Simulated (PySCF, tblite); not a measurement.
# C2H12O2Si4: geometry, infrared bands and NMR shifts

Aim: predict the infrared bands and NMR shifts of C2H12O2Si4 (`CCO[Si@@H]1[SiH2][SiH2][Si@@H]1O`).

Computed with tblite 0.8.0 and PySCF 2.14.0, with density-fitted response routines of our own, on a single molecule in the gas phase. Atoms count from 0, in the outputs and in this text.

### 1 The starting structure

20 atoms, charge 0, multiplicity 1; geometry from: force field or distance geometry start.

Bonds of the start (Å): C0–C1 1.52, C1–O2 1.37, O2–Si3 1.72, Si3–Si4 2.24, Si4–Si5 2.24, Si5–Si6 2.23, Si6–O7 1.72, Si6–Si3 2.25, C0–H8 1.11, C0–H9 1.13, C0–H10 1.11, C1–H11 1.14, C1–H12 1.07, Si3–H13 1.46, Si4–H14 1.47, Si4–H15 1.46, Si5–H16 1.48, Si5–H17 1.46, Si6–H18 1.48, O7–H19 1.00.

### 2 Relaxing the molecule with GFN2-xTB

What the job is given:

```
{"job": {"kind": "relax", "xc": "GFN2-xTB", "basis": "xTB"}, "charge": 0, "multiplicity": 1}
C      3.383800     0.038600     0.565600
C      2.217800    -0.415100    -0.304700
O      0.997700     0.043000     0.130700
Si    -0.324900    -0.455600    -0.844600
Si    -1.524600     1.350000    -1.404600
Si    -2.725400     1.038700     0.466300
Si    -2.058900    -1.089700     0.439700
O     -1.614400    -1.692200     1.986700
H      4.321800    -0.315400     0.078400
H      3.381600     1.163400     0.607800
H      3.301500    -0.417400     1.574400
H      2.188800    -1.544000    -0.173600
H      2.432700    -0.196600    -1.330900
H     -0.021400    -1.360900    -1.948600
H     -0.789500     2.618500    -1.379000
H     -2.264100     1.078100    -2.633200
H     -2.161100     1.840500     1.570100
H     -4.145600     1.249700     0.211600
H     -3.006700    -1.985900    -0.250100
H     -1.594200    -0.937000     2.634800
```

Launch:

```console
OMP_NUM_THREADS=1 python probes_run.py task.json out
```

This one command runs all jobs of the session in turn.

What it wrote:

```text
step      E/eV     max force
  0    -692.05675    3.317
  1    -692.46556    1.054
  2    -692.55396    0.704
  3    -692.62248    0.718
  4    -692.74532    0.773
  5    -692.83185    0.766
  6    -692.92604    0.777
  7    -692.99584    0.537
  8    -693.04996    0.462
  9    -693.08715    0.436
 10    -693.11322    0.331
 11    -693.13124    0.323
 12    -693.14279    0.264
 13    -693.15283    0.296
 14    -693.16322    0.246
 15    -693.17115    0.261
 16    -693.17644    0.231
 17    -693.18099    0.158
 18    -693.18641    0.203
 19    -693.19293    0.184
 20    -693.19870    0.156
 21    -693.20272    0.161
 22    -693.20601    0.135
 23    -693.20990    0.149
 24    -693.21423    0.178
 25    -693.21848    0.162
 26    -693.22212    0.169
 27    -693.22607    0.160
 28    -693.23071    0.174
 29    -693.23578    0.152
 30    -693.23842    0.101
 31    -693.24009    0.106
 32    -693.24151    0.104
 33    -693.24363    0.142
 34    -693.24662    0.160
 35    -693.25000    0.159
 36    -693.25386    0.190
 37    -693.25898    0.176
 38    -693.26497    0.216
 39    -693.27032    0.192
 40    -693.27390    0.120
 41    -693.27649    0.122
 42    -693.27899    0.169
 43    -693.28215    0.248
 44    -693.28588    0.190
 45    -693.29038    0.147
 46    -693.29291    0.142
 47    -693.29670    0.165
 48    -693.29995    0.155
 49    -693.30303    0.116
 50    -693.30501    0.108
 51    -693.30674    0.098
 52    -693.30860    0.102
 53    -693.31260    0.130
 54    -693.31538    0.141
 55    -693.31941    0.144
 56    -693.32238    0.142
 57    -693.32515    0.111
 58    -693.32727    0.118
 59    -693.32947    0.092
 60    -693.33120    0.085
 61    -693.33259    0.086
 62    -693.33407    0.097
 63    -693.33671    0.125
 64    -693.33998    0.148
 65    -693.34341    0.152
 66    -693.34485    0.241
 67    -693.34675    0.147
 68    -693.34759    0.070
 69    -693.34887    0.063
 70    -693.34949    0.059
 71    -693.35043    0.074
 72    -693.35138    0.090
 73    -693.35288    0.111
 74    -693.35465    0.160
 75    -693.35621    0.090
 76    -693.35705    0.056
 77    -693.35749    0.040
 78    -693.35791    0.061
 79    -693.35841    0.061
 80    -693.35887    0.047
 81    -693.35923    0.036
 82    -693.35951    0.037
 83    -693.35979    0.042
 84    -693.36008    0.039
 85    -693.36037    0.039
 86    -693.36071    0.046
 87    -693.36116    0.061
 88    -693.36175    0.068
 89    -693.36242    0.062
 90    -693.36301    0.051
 91    -693.36347    0.078
 92    -693.36377    0.047
 93    -693.36414    0.038
 94    -693.36453    0.032
 95    -693.36482    0.038
 96    -693.36511    0.036
 97    -693.36542    0.038
 98    -693.36570    0.039
 99    -693.36603    0.043
100    -693.36638    0.049
101    -693.36668    0.051
102    -693.36693    0.040
103    -693.36719    0.041
104    -693.36748    0.054
105    -693.36780    0.052
106    -693.36808    0.035
107    -693.36827    0.035
108    -693.36842    0.030
109    -693.36859    0.028
110    -693.36877    0.028
111    -693.36893    0.024
112    -693.36907    0.028
113    -693.36921    0.033
114    -693.36939    0.040
115    -693.36963    0.033
116    -693.36991    0.044
117    -693.37016    0.047
118    -693.37041    0.038
119    -693.37071    0.047
120    -693.37106    0.042
121    -693.37140    0.041
122    -693.37175    0.044
123    -693.37213    0.049
124    -693.37252    0.046
125    -693.37286    0.046
126    -693.37312    0.044
127    -693.37335    0.048
128    -693.37357    0.040
129    -693.37386    0.039
130    -693.37411    0.046
131    -693.37443    0.061
132    -693.37479    0.057
133    -693.37519    0.052
134    -693.37554    0.048
135    -693.37580    0.038
136    -693.37599    0.043
137    -693.37615    0.034
138    -693.37631    0.036
139    -693.37647    0.036
140    -693.37662    0.042
141    -693.37679    0.039
142    -693.37698    0.032
143    -693.37717    0.040
144    -693.37732    0.034
145    -693.37745    0.032
146    -693.37758    0.029
147    -693.37773    0.034
148    -693.37787    0.033
149    -693.37799    0.023
150    -693.37808    0.020
151    -693.37816    0.019
152    -693.37822    0.018
153    -693.37827    0.018
154    -693.37832    0.015
155    -693.37837    0.014
156    -693.37841    0.018
157    -693.37845    0.016
158    -693.37849    0.019
159    -693.37853    0.018
160    -693.37858    0.017
161    -693.37863    0.020
162    -693.37868    0.017
163    -693.37875    0.018
164    -693.37883    0.023
165    -693.37896    0.033
166    -693.37912    0.034
167    -693.37930    0.028
168    -693.37946    0.024
169    -693.37959    0.025
170    -693.37973    0.031
171    -693.37990    0.037
172    -693.38006    0.027
173    -693.38017    0.020
174    -693.38024    0.022
175    -693.38029    0.022
176    -693.38033    0.017
177    -693.38037    0.028
178    -693.38040    0.015
179    -693.38045    0.022
180    -693.38050    0.027
181    -693.38061    0.028
182    -693.38069    0.026
183    -693.38076    0.019
184    -693.38080    0.013
185    -693.38083    0.011
186    -693.38086    0.011
187    -693.38088    0.013
188    -693.38090    0.015
189    -693.38092    0.015
190    -693.38095    0.013
191    -693.38099    0.017
192    -693.38103    0.018
193    -693.38107    0.019
194    -693.38112    0.023
195    -693.38117    0.021
196    -693.38123    0.018
197    -693.38129    0.022
198    -693.38134    0.025
199    -693.38139    0.021
200    -693.38143    0.016
201    -693.38146    0.016
202    -693.38148    0.012
203    -693.38151    0.011
204    -693.38153    0.017
205    -693.38157    0.019
206    -693.38162    0.018
207    -693.38167    0.015
208    -693.38171    0.013
209    -693.38175    0.016
210    -693.38178    0.014
211    -693.38181    0.013
212    -693.38183    0.012
213    -693.38185    0.009
```

Relaxation path: (not every step is listed)

```csv
step,energy from step 0 (eV),largest force (eV/Å)
0,0.0000,3.3169
1,-0.4088,1.0537
2,-0.4972,0.7043
3,-0.5657,0.7179
4,-0.6886,0.7734
5,-0.7751,0.7662
6,-0.8693,0.7771
7,-0.9391,0.5367
8,-0.9932,0.4618
28,-1.1740,0.1741
48,-1.2432,0.1554
68,-1.2908,0.0703
88,-1.3050,0.0682
108,-1.3117,0.0299
128,-1.3168,0.0399
148,-1.3211,0.0328
168,-1.3227,0.0240
188,-1.3242,0.0150
208,-1.3250,0.0132
209,-1.3250,0.0162
210,-1.3250,0.0137
211,-1.3251,0.0130
212,-1.3251,0.0117
213,-1.3251,0.0095
```

Close pairs (by a distance rule), those that changed most:

```csv
bond,before (Å),after (Å),change (Å)
Si5–Si6,2.230,2.367,+0.136
Si3–Si4,2.239,2.362,+0.123
Si4–Si5,2.245,2.366,+0.121
Si3–Si6,2.249,2.342,+0.093
Si6–O7,1.719,1.637,-0.081
O2–Si3,1.717,1.644,-0.073
O7–H19,0.995,0.952,-0.043
C1–H11,1.137,1.097,-0.040
```

The next job starts from the end point, and lists it.

### 3 Infrared spectrum with GFN2-xTB

What the job is given:

```
{"job": {"kind": "ir", "xc": "GFN2-xTB", "basis": "xTB"}, "charge": 0, "multiplicity": 1}
C      2.719553     0.295680     0.676202
C      2.172298    -0.542122    -0.470723
O      0.899809    -1.018023    -0.150202
Si    -0.473114    -0.961952    -1.053524
Si    -1.043859     1.300729    -1.419681
Si    -2.502072     1.208173     0.441033
Si    -2.068236    -1.108451     0.654474
O     -1.509267    -1.606891     2.110391
H      3.719777     0.646255     0.437219
H      2.072322     1.152779     0.849560
H      2.761219    -0.299855     1.585007
H      2.827754    -1.401582    -0.659351
H      2.132193     0.061895    -1.385149
H     -0.274256    -1.874241    -2.200135
H      0.052184     2.287418    -1.354297
H     -1.669250     1.633049    -2.708332
H     -2.131555     2.083775     1.570150
H     -3.892914     1.619900     0.191121
H     -3.185438    -2.046080     0.513139
H     -0.612297    -1.419777     2.370063
```

What it wrote:

```text
mode    cm-1     km/mol
  1     -23.6      0.01
  2      34.9      0.24
  3      49.1      1.54
  4      73.7      1.86
  5     109.7      6.71
  6     150.8      2.62
  7     173.1      2.64
  8     204.1      0.95
  9     245.9     21.11
 10     248.2     35.23
 11     267.4     23.70
 12     293.9     22.66
 13     345.8      2.14
 14     356.2      8.57
 15     371.7      2.33
 16     378.1     10.81
 17     382.4      6.20
 18     404.5      0.05
 19     407.7     14.82
 20     442.1      1.71
 21     485.9      1.05
 22     560.0     95.62
 23     586.6    498.30
 24     606.4    449.71
 25     660.2      6.46
 26     674.2     78.85
 27     728.5     68.62
 28     804.2    405.59
 29     826.4     76.67
 30     831.4    197.19
 31     855.5    183.19
 32     868.6    110.70
 33     977.6     54.42
 34    1087.8     16.86
 35    1130.0    189.22
 36    1150.5     29.48
 37    1270.2      1.67
 38    1348.9      9.96
 39    1399.6     14.33
 40    1481.5      3.07
 41    1490.5      1.79
 42    1496.7      0.89
 43    2063.1    393.64
 44    2110.4     48.09
 45    2121.5    492.01
 46    2157.9    294.23
 47    2166.6    405.69
 48    2200.6    514.64
 49    2892.0     52.67
 50    2916.3     59.05
 51    3032.3     33.51
 52    3040.0     18.15
 53    3044.0     34.42
 54    3685.3     14.51
```

Which atoms move in the most intense modes:

```csv
cm⁻¹,km/mol,atoms
587,498.3,"H15 22 %, H13 21 %, H14 20 %, H18 11 %"
606,449.7,"H16 25 %, H17 25 %, H14 14 %, H15 13 %"
804,405.6,"H19 59 %, O7 17 %"
2063,393.6,H13 96 %
2122,492.0,"H16 56 %, H14 39 %"
2158,294.2,H17 90 %
2167,405.7,H15 92 %
2201,514.6,H18 95 %
```

### 4 NMR shieldings: PBE0/pcSseg-1

Settings changed since step 3:

```diff
@@ -1,2 +1,2 @@
-{"job": {"kind": "ir", "xc": "GFN2-xTB", "basis": "xTB"}, "charge": 0, "multiplicity": 1}
+{"job": {"kind": "nmr", "xc": "PBE0", "basis": "pcSseg-1"}, "charge": 0, "multiplicity": 1}
 C      2.719553     0.295680     0.676202
```

Level: GIAO PBE0/pcSseg-1 NMR shielding, non-relativistic, gas phase.

What it wrote:

```text
coarse grid: 18280 points
cycle   1  E = -1390.8554744533  dE =  7.341e-01  |g| = 9.668e-01  |ddm| = 4.077e+00
cycle   2  E = -1390.4575768949  dE =  3.979e-01  |g| = 1.706e+00  |ddm| = 2.999e+00
cycle   3  E = -1391.0237905097  dE = -5.662e-01  |g| = 1.209e-01  |ddm| = 2.393e+00
cycle   4  E = -1391.0267645224  dE = -2.974e-03  |g| = 5.299e-02  |ddm| = 1.998e-01
cycle   5  E = -1391.0274478048  dE = -6.833e-04  |g| = 9.731e-03  |ddm| = 5.105e-02
cycle   6  E = -1391.0274678212  dE = -2.002e-05  |g| = 3.257e-03  |ddm| = 1.198e-02
cycle   7  E = -1391.0274696628  dE = -1.842e-06  |g| = 1.111e-03  |ddm| = 4.037e-03
final grid: 157000 points
cycle   8  E = -1391.0912692009  dE = -2.892e-05  |g| = 1.022e-02  |ddm| = 2.968e-02
cycle   9  E = -1391.0912483417  dE =  2.086e-05  |g| = 1.480e-02  |ddm| = 1.839e-02
cycle  10  E = -1391.0912881547  dE = -3.981e-05  |g| = 1.383e-03  |ddm| = 1.249e-02
cycle  11  E = -1391.0912885678  dE = -4.131e-07  |g| = 2.329e-04  |ddm| = 1.756e-03
cycle  12  E = -1391.0912885799  dE = -1.207e-08  |g| = 5.719e-05  |ddm| = 2.584e-04
cycle  13  E = -1391.0912885803  dE = -4.316e-10  |g| = 3.334e-05  |ddm| = 9.352e-05
cycle  14  E = -1391.0912885805  dE = -1.933e-10  |g| = 4.288e-06  |ddm| = 3.158e-05
converged SCF energy = -1391.0912885805

GIAO shielding tensors (ppm)
atom      isotropic    diamagn.    paramagn.     s11        s22        s33       span
  0 C      165.495     248.414     -82.919    147.001    163.909    185.573     38.572
  1 C      121.496     243.529    -122.033     91.140    104.650    168.699     77.559
  2 O      334.413     404.105     -69.692    270.907    357.383    374.949    104.042
  3 Si     329.254     881.911    -552.657    249.856    355.311    382.594    132.738
  4 Si     468.552     882.812    -414.260    441.323    451.940    512.393     71.070
  5 Si     445.157     882.163    -437.006    394.988    431.121    509.361    114.374
  6 Si     336.851     879.078    -542.228    266.163    352.740    391.650    125.487
  7 O      320.047     389.642     -69.594    242.498    345.649    371.995    129.496
  8 H       30.713      28.007       2.706     26.757     27.219     38.162     11.405
  9 H       30.443      32.383      -1.940     26.235     30.576     34.518      8.283
 10 H       30.370      30.298       0.072     26.997     28.443     35.670      8.673
 11 H       27.521      28.576      -1.054     22.346     26.872     33.346     10.999
 12 H       28.214      31.397      -3.183     24.120     28.307     32.216      8.096
 13 H       25.342      29.807      -4.466     22.055     23.665     30.306      8.250
 14 H       27.773      31.068      -3.295     24.111     26.182     33.026      8.916
 15 H       28.185      30.335      -2.150     24.578     25.684     34.292      9.714
 16 H       27.454      30.515      -3.061     24.648     24.903     32.811      8.162
 17 H       27.686      29.654      -1.968     24.117     25.378     33.563      9.446
 18 H       25.566      28.890      -3.323     22.392     24.509     29.798      7.406
 19 H       30.600      34.710      -4.110     21.165     28.483     42.153     20.988
```

Wall time 2.2 min (1 thread of AMD EPYC, shared host); peak memory 1 GiB.

Shifts follow as δ = σ(reference) − σ, with reference shieldings (ppm) from runs at the same level and on the same kind of geometry: 1H TMS 31.72, 13C TMS 186.9, 29Si TMS 349.2, 17O H2O 336.1. The references are single molecules in the gas phase, so shifts against H2O, NH3 or PH3 are not on the usual liquid scales. Atoms listed in one row are averaged.

```csv
atoms,environment,σ (ppm),δ (ppm),δ scaled to CDCl3
C1,sp3 CH2 bonded to O,121.5,65.4,61.9
C0,methyl carbon,165.5,21.4,19.0
H13,"hydrogen on a silicon bonded to O, 2 Si, in a 4-membered ring",25.34,6.38,–
H18,"hydrogen on a silicon bonded to O, 2 Si, in a 4-membered ring",25.57,6.15,–
H16,"hydrogen on a silicon bonded to 2 Si, in a 4-membered ring",27.45,4.26,–
H11,hydrogen on an sp3 CH2 bonded to O,27.52,4.20,4.06
H17,"hydrogen on a silicon bonded to 2 Si, in a 4-membered ring",27.69,4.03,–
H14,"hydrogen on a silicon bonded to 2 Si, in a 4-membered ring",27.77,3.94,–
H15,"hydrogen on a silicon bonded to 2 Si, in a 4-membered ring",28.18,3.53,–
H12,hydrogen on an sp3 CH2 bonded to O,28.21,3.50,3.41
"H8, H9, H10",hydrogen on a methyl carbon,30.51,1.21,1.24
H19,hydrogen on an oxygen bonded to Si,30.60,1.12,–
O7,"oxygen bonded to Si, H",320.0,16.0,–
O2,"oxygen bonded to C, Si",334.4,1.7,–
Si3,"silicon bonded to O, 2 Si, H, in a 4-membered ring",329.3,19.9,–
Si6,"silicon bonded to O, 2 Si, H, in a 4-membered ring",336.9,12.3,–
Si5,"silicon bonded to 2 Si, 2 H, in a 4-membered ring",445.2,-96.0,–
Si4,"silicon bonded to 2 Si, 2 H, in a 4-membered ring",468.6,-119.4,–
```

The scaled column applies a straight-line fit of computed shieldings to shifts measured in CDCl3 (root-mean-square error 0.16 ppm for H, 1.9 ppm for C).

Charges from the same density, by scheme (e):

```csv
atoms,Mulliken,IAO,Hirshfeld,ESP fit
C0,-0.29,-0.43,-0.12,-0.41
C1,0.04,-0.03,0.01,0.32
O2,-0.66,-0.65,-0.23,-0.39
Si3,0.36,0.55,0.23,0.17
Si4,-0.02,0.08,0.12,0.07
Si5,-0.04,0.09,0.13,0.01
Si6,0.51,0.63,0.25,0.46
O7,-0.54,-0.77,-0.30,-0.63
```

Mayer bond orders: C0–C1 1.06, C1–O2 0.88, O2–Si3 0.88, Si3–Si4 0.87, Si4–Si5 0.86, Si5–Si6 0.81, Si6–O7 1.01, Si6–Si3 0.86.

Ring of atoms Si3, Si4, Si5, Si6: NICS(0) 3.5, NICS(1) -0.5, NICS(1)zz 3.9 ppm.

### 5 Results

| quantity | value |
| --- | --- |
| strongest single infrared mode (GFN2-xTB) | 2201 cm⁻¹, 515 km/mol |
| zero-point energy (GFN2-xTB) | 82.5 kcal/mol |
| 13C shifts against TMS (PBE0/pcSseg-1) | 65.4, 21.4 ppm |
| 1H shifts against TMS (PBE0/pcSseg-1) | 6.38, 6.15, 4.26, 4.20, 4.03, 3.94, 3.53, 3.50, 1.21, 1.12 ppm |
| 17O shifts against H2O (PBE0/pcSseg-1) | 16.0, 1.7 ppm |
| 29Si shifts against TMS (PBE0/pcSseg-1) | 19.9, 12.3, -96.0, -119.4 ppm |

**Reading.** Relaxing lowered the energy by 1.325 eV in 213 steps; the bonded pair that moved most is Si5–Si6, from 2.230 to 2.367 Å. The lowest mode is imaginary (24i cm⁻¹), so the xTB geometry is not a minimum. The strongest single mode, at 2201 cm⁻¹, moves mainly H18. Unscaled tight-binding wavenumbers are off by several per cent, some by more. Its intensities can rank the bands wrongly.
